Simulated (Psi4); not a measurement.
# F2Hg (HgF2): PWPB95/def2-SVP (density fitting, core potential, density fitting for correlation)

What is the energy change on altering one bond length of F2Hg (HgF2) at PWPB95/def2-SVP (density fitting, core potential, density fitting for correlation)? 

The calculation is run with Psi4 1.11.

### 1 The molecule

F2Hg: 3 atoms, total charge 0, spin state singlet. SMILES: `[F][Hg][F]`. The shape comes from GFN2-xTB, which is rough for such elements, and wasn't checked as a minimum.

Bond lengths: Hg1–F2 1.846 Å, Hg1–F3 1.845 Å. Angles: F2–Hg1–F3 177.5°.

### 2 A single-point energy at PWPB95/def2-SVP (density fitting, core potential, density fitting for correlation)

job.py

```python
import psi4

psi4.set_memory(1600000000)
psi4.set_num_threads(1)
psi4.set_output_file('output.dat', False)

geom = psi4.geometry("""
0 1
Hg    -0.022860    -0.013130    -0.000670
F     -0.006300    -0.015450     1.845330
F      0.029160     0.028590    -1.844660
units angstrom
no_reorient
no_com
""")

psi4.set_options({
    'basis': 'def2-SVP',
    'reference': 'rks',
    'num_frozen_docc': 2,
})

energy_value = psi4.energy('PWPB95')
print(f'PWPB95 energy: {energy_value:.10f} Eh')
for k, v in sorted(psi4.core.scalar_variables().items()):
    print(f'{k:45s} {v:18.10f}')
```

Started as:

```console
$ python job.py
```

output.dat:

```text
Psi4 1.11 release

   => Loading Basis Set <=

    Name: DEF2-SVP
    Role: ORBITAL
    Keyword: BASIS

    !!!  WARNING: ECP capability is in beta. Please check occupations closely.  !!!

         ---------------------------------------------------------
                                   SCF
                              RKS Reference
                        1 Threads,   1525 MiB Core
         ---------------------------------------------------------

  ==> Geometry <==

    Molecular point group: c1
    Full point group: C1

    Geometry (in Angstrom), charge = 0, multiplicity = 1:

       Center              X                  Y                   Z               Mass
    ------------   -----------------  -----------------  -----------------  -----------------
         HG          -0.022860000000    -0.013130000000    -0.000670000000   201.970643400000
         F           -0.006300000000    -0.015450000000     1.845330000000    18.998403162730
         F            0.029160000000     0.028590000000    -1.844660000000    18.998403162730

  Running in c1 symmetry.

  Rotational constants: A =    114.64207  B =      0.13030  C =      0.13016 [cm^-1]
  Rotational constants: A = 3436882.78629  B =   3906.40888  C =   3901.97385 [MHz]
  Nuclear repulsion =  114.833294417889121

  Charge       = 0
  Multiplicity = 1
  Electrons    = 38
  Nalpha       = 19
  Nbeta        = 19

  ==> Algorithm <==

  SCF Algorithm Type is DF.
  DIIS enabled.
  MOM disabled.
  Fractional occupation disabled.
  Guess Type is SAD.
  Energy threshold   = 1.00e-06
  Density threshold  = 1.00e-06
  Integral threshold = 1.00e-12

  ==> Primary Basis <==

  Basis Set: DEF2-SVP
    Blend: DEF2-SVP
    Number of shells: 24
    Number of basis functions: 60
    Number of Cartesian functions: 67
    Spherical Harmonics?: true
    Max angular momentum: 3

[... 61 lines left out ...]
    Weights Tolerance      =       1.00E-15
[... 56 lines left out ...]
   @DF-RKS iter SAD:  -351.31576030521848   -3.51316e+02   0.00000e+00
[... 1 line left out ...]
   @DF-RKS iter   2:  -352.23471837741710    8.65248e-02   1.48561e-02 ADIIS/DIIS
[... 1 line left out ...]
   @DF-RKS iter   4:  -352.49633706000338   -1.28057e-03   3.34912e-04 ADIIS/DIIS
[... 1 line left out ...]
   @DF-RKS iter   6:  -352.49665702912540   -1.54449e-05   7.66422e-06 DIIS
[... 1 line left out ...]
   @DF-RKS iter   8:  -352.49665715039885   -2.34533e-08   1.34551e-06 DIIS
[... 1 line left out ...]
  Energy and wave function converged.
[... 33 lines left out ...]
  @DF-RKS Final Energy:  -352.49665715297294
[... 4 lines left out ...]
    One-Electron Energy =                -777.6962888044067768
[... 1 line left out ...]
    DFT Exchange-Correlation Energy =     -17.9098306657948960
[... 1 line left out ...]
    VV10 Nonlocal Energy =                  0.0000000000000000
[... 15 lines left out ...]
 Dipole X            :          0.4275761           -0.4751905           -0.0476145
[... 1 line left out ...]
 Dipole Z            :          0.0115683           -0.0139273           -0.0023590
[... 2 lines left out ...]
 ------------------------------------------------------------------------------------

	total time  =          3 seconds =       0.05 minutes

   => Loading Basis Set <=

    Name: (DEF2-SVP AUX)
    Role: RIFIT
    Keyword: DF_BASIS_MP2

	 --------------------------------------------------------
	                          DF-MP2
	      2nd-Order Density-Fitted Moller-Plesset Theory
	              RMP2 Wavefunction,   1 Threads

	 --------------------------------------------------------

   => Auxiliary Basis Set <=

  Basis Set: (DEF2-SVP AUX)
    Blend: DEF2-SVP-RI
    Number of shells: 64
    Number of basis functions: 236
    Number of Cartesian functions: 300
    Spherical Harmonics?: true
    Max angular momentum: 5

	 --------------------------------------------------------
	                 NBF =    60, NAUX =   236
	 --------------------------------------------------------
	   CLASS    FOCC     OCC    AOCC    AVIR     VIR    FVIR
	   PAIRS       2      19      17      41      41       0
	 --------------------------------------------------------

	-----------------------------------------------------------
	 ==================> DF-MP2 Energies <====================
	-----------------------------------------------------------
	 Reference Energy          =    -352.4966571529729435 [Eh]
	 Singles Energy            =      -0.0000000000000000 [Eh]
	 Same-Spin Energy          =      -0.2844935452929170 [Eh]
	 Opposite-Spin Energy      =      -0.6154937562933740 [Eh]
	 Correlation Energy        =      -0.8999873015862909 [Eh]
	 Total Energy              =    -353.3966444545592367 [Eh]
	-----------------------------------------------------------
	 ================> DF-SCS-MP2 Energies <==================
	-----------------------------------------------------------
	 SCS Same-Spin Scale       =       0.0000000000000000 [-]
	 SCS Opposite-Spin Scale   =       0.2690000000000000 [-]
	 SCS Same-Spin Energy      =      -0.0000000000000000 [Eh]
	 SCS Opposite-Spin Energy  =      -0.1655678204429176 [Eh]
	 SCS Correlation Energy    =      -0.8334236893163545 [Eh]
	 SCS Total Energy          =    -353.3300808422893056 [Eh]
	-----------------------------------------------------------

    PWPB95 Energy Summary
    ---------------------
    DFT Reference Energy                  =  -352.4966571529729435
    Scaled MP2 Correlation                =    -0.1655678204429176
    @Final double-hybrid DFT total energy =  -352.6622249734158459

	total time  =          0 seconds =       0.00 minutes
```

The script printed:

```text
PWPB95 energy: -352.6622249734 Eh
CURRENT ENERGY                                   -352.6622249734
CURRENT REFERENCE ENERGY                         -352.4966571530
DD SOLVATION ENERGY                                 0.0000000000
DFT FUNCTIONAL TOTAL ENERGY                      -352.4966571530
DFT TOTAL ENERGY                                 -352.6622249734
DFT VV10 ENERGY                                     0.0000000000
DFT XC ENERGY                                     -17.9098306658
DOUBLE-HYBRID CORRECTION ENERGY                    -0.1655678204
GRID ELECTRONS ALPHA                               18.9999582453
GRID ELECTRONS BETA                                18.9999582453
GRID ELECTRONS TOTAL                               37.9999164906
NUCLEAR REPULSION ENERGY                          114.8332944179
ONE-ELECTRON ENERGY                              -777.6962888044
PCM POLARIZATION ENERGY                             0.0000000000
PE ENERGY                                           0.0000000000
PWPB95 DOUBLE-HYBRID CORRECTION ENERGY             -0.1655678204
PWPB95 TOTAL ENERGY                              -352.6622249734
SCF ITERATION ENERGY                             -352.4966571530
SCF ITERATIONS                                      9.0000000000
SCF TOTAL ENERGY                                 -352.4966571530
TWO-ELECTRON ENERGY                               328.2761678993
XC GRID RADIAL POINTS                              75.0000000000
XC GRID SPHERICAL POINTS                          302.0000000000
XC GRID TOTAL POINTS                            64874.0000000000
```

Run time: 5.1 s. Hardware: 1 thread of Intel Xeon Platinum 8259CL at 2.50GHz (Skylake/Cascade Lake), shared host; peak memory 0.44 GiB.

### 3 The distorted shape

f2hg.in

```
memory 1600 MB

molecule {
  Hg    -0.043669    -0.029819     0.736953
  F     -0.027109    -0.032139     2.582953
  F      0.029160     0.028590    -1.844660
  units angstrom
  no_reorient
  no_com
}

set basis def2-SVP
set reference rks
set num_frozen_docc 2

E = energy('pwpb95')
print_variables()
```

Started as:

```console
$ psi4 -i f2hg.in -o f2hg.out -n 1
```

f2hg.out:

```text
Psi4 1.11 release

   => Loading Basis Set <=

    Name: DEF2-SVP
    Role: ORBITAL
    Keyword: BASIS

    !!!  WARNING: ECP capability is in beta. Please check occupations closely.  !!!

         ---------------------------------------------------------
                                   SCF
                              RKS Reference
                        1 Threads,   1525 MiB Core
         ---------------------------------------------------------

  ==> Geometry <==

    Molecular point group: c1
    Full point group: C1

    Geometry (in Angstrom), charge = 0, multiplicity = 1:

       Center              X                  Y                   Z               Mass
    ------------   -----------------  -----------------  -----------------  -----------------
         HG          -0.043669000000    -0.029819000000     0.736953000000   201.970643400000
         F           -0.027109000000    -0.032139000000     2.582953000000    18.998403162730
         F            0.029160000000     0.028590000000    -1.844660000000    18.998403162730

  Running in c1 symmetry.

  Rotational constants: A =     81.86466  B =      0.05591  C =      0.05587 [cm^-1]
  Rotational constants: A = 2454240.72526  B =   1676.14824  C =   1675.00427 [MHz]
  Nuclear repulsion =   98.148357581777589

  Charge       = 0
  Multiplicity = 1
  Electrons    = 38
  Nalpha       = 19
  Nbeta        = 19

  ==> Algorithm <==

  SCF Algorithm Type is DF.
  DIIS enabled.
  MOM disabled.
  Fractional occupation disabled.
  Guess Type is SAD.
  Energy threshold   = 1.00e-06
  Density threshold  = 1.00e-06
  Integral threshold = 1.00e-12

  ==> Primary Basis <==

  Basis Set: DEF2-SVP
    Blend: DEF2-SVP
    Number of shells: 24
    Number of basis functions: 60
    Number of Cartesian functions: 67
    Spherical Harmonics?: true
    Max angular momentum: 3

[... 118 lines left out ...]
   @DF-RKS iter SAD:  -350.97367865150920   -3.50974e+02   0.00000e+00
[... 2 lines left out ...]
   @DF-RKS iter   3:  -352.32226553457264   -1.72659e+00   8.41608e-03 DIIS/ADIIS
[... 2 lines left out ...]
   @DF-RKS iter   6:  -352.41617410754742   -9.82733e-04   1.64579e-04 DIIS/ADIIS
[... 2 lines left out ...]
   @DF-RKS iter   9:  -352.41622682081237   -1.98595e-07   1.54650e-06 DIIS
[... 29 lines left out ...]
    Final Occupation by Irrep:
[... 10 lines left out ...]
    One-Electron Energy =                -744.3748820414971306
[... 2 lines left out ...]
    Empirical Dispersion Energy =           0.0000000000000000
[... 16 lines left out ...]
 Dipole X            :          1.5364863           -1.6155665           -0.0790802
[... 41 lines left out ...]
	 Reference Energy          =    -352.4162268273884138 [Eh]
[... 2 lines left out ...]
	 Opposite-Spin Energy      =      -0.6408752418162935 [Eh]
[... 7 lines left out ...]
	 SCS Same-Spin Energy      =      -0.0000000000000000 [Eh]
[... 2 lines left out ...]
	 SCS Total Energy          =    -353.2802310628196096 [Eh]
[... 2 lines left out ...]
    PWPB95 Energy Summary
    ---------------------
    DFT Reference Energy                  =  -352.4162268273884138
    Scaled MP2 Correlation                =    -0.1723954400485830
    @Final double-hybrid DFT total energy =  -352.5886222674370174

	total time  =          0 seconds =       0.00 minutes

  Variable Map:
  ----------------------------------------------------------------------------
  "CURRENT ENERGY"                         =>    -352.588622267437
  "CURRENT REFERENCE ENERGY"               =>    -352.416226827388
  "DD SOLVATION ENERGY"                    =>       0.000000000000
  "DFT FUNCTIONAL TOTAL ENERGY"            =>    -352.416226827388
  "DFT TOTAL ENERGY"                       =>    -352.588622267437
  "DFT VV10 ENERGY"                        =>       0.000000000000
  "DFT XC ENERGY"                          =>     -17.859077857982
  "DOUBLE-HYBRID CORRECTION ENERGY"        =>      -0.172395440049
  "GRID ELECTRONS ALPHA"                   =>      19.000003065695
  "GRID ELECTRONS BETA"                    =>      19.000003065695
  "GRID ELECTRONS TOTAL"                   =>      38.000006131391
  "NUCLEAR REPULSION ENERGY"               =>      98.148357581778
  "ONE-ELECTRON ENERGY"                    =>    -744.374882041497
  "PCM POLARIZATION ENERGY"                =>       0.000000000000
  "PE ENERGY"                              =>       0.000000000000
  "PWPB95 DOUBLE-HYBRID CORRECTION ENERGY" =>      -0.172395440049
  "PWPB95 TOTAL ENERGY"                    =>    -352.588622267437
  "SCF ITERATION ENERGY"                   =>    -352.416226827388
  "SCF ITERATIONS"                         =>      10.000000000000
  "SCF TOTAL ENERGY"                       =>    -352.416226827388
  "TWO-ELECTRON ENERGY"                    =>     311.669375490313
  "XC GRID RADIAL POINTS"                  =>      75.000000000000
  "XC GRID SPHERICAL POINTS"               =>     302.000000000000
  "XC GRID TOTAL POINTS"                   =>   64978.000000000000

  Array Variable Map:
  ----------------------------------------------------------------------------
  "CURRENT DIPOLE"                         =>      -0.079080215657 ... 1.095465913044 1 by 3
  "SCF DIPOLE"                             =>      -0.079080215657 ... 1.095465913044 1 by 3
  "SCF TOTAL ENERGIES"                     =>    -350.973678651509 ... -352.416226827388 1 by 11

    Psi4 run time: 0:00:04.43
```

It took 6 s on 1 thread of Intel Xeon Platinum 8259CL at 2.50GHz (Skylake/Cascade Lake), shared host; peak memory 0.43 GiB.

### 4 Outcome

Level: PWPB95/def2-SVP (density fitting, core potential, density fitting for correlation), 2 core orbitals frozen.

| quantity | value |
| --- | --- |
| first shape: total energy | -352.66222 Eh |
| first shape: HOMO energy (SCF part's orbitals) | -11.46 eV |
| first shape: LUMO energy (SCF part's orbitals) | -0.27 eV |
| first shape: HOMO–LUMO gap (SCF part's orbitals) | 11.19 eV |
| distorted shape: total energy | -352.58862 Eh |
| distorted shape: HOMO energy (SCF part's orbitals) | -10.12 eV |
| distorted shape: LUMO energy (SCF part's orbitals) | -3.13 eV |
| distorted shape: HOMO–LUMO gap (SCF part's orbitals) | 6.98 eV |
| energy change with the Hg1–F3 bond stretched from 1.845 to 2.583 Å | 2.003 eV |

One bond (distorted shape) is far stretched, which a spin-restricted single reference describes badly; a broken-symmetry solution may lie lower. With the Hg1–F3 bond stretched from 1.845 to 2.583 Å the energy rises by 2.00 eV (46 kcal/mol). The first shape isn't relaxed at this level, so the change isn't measured from a minimum. A restricted reference can't describe the breaking bond well at this length.
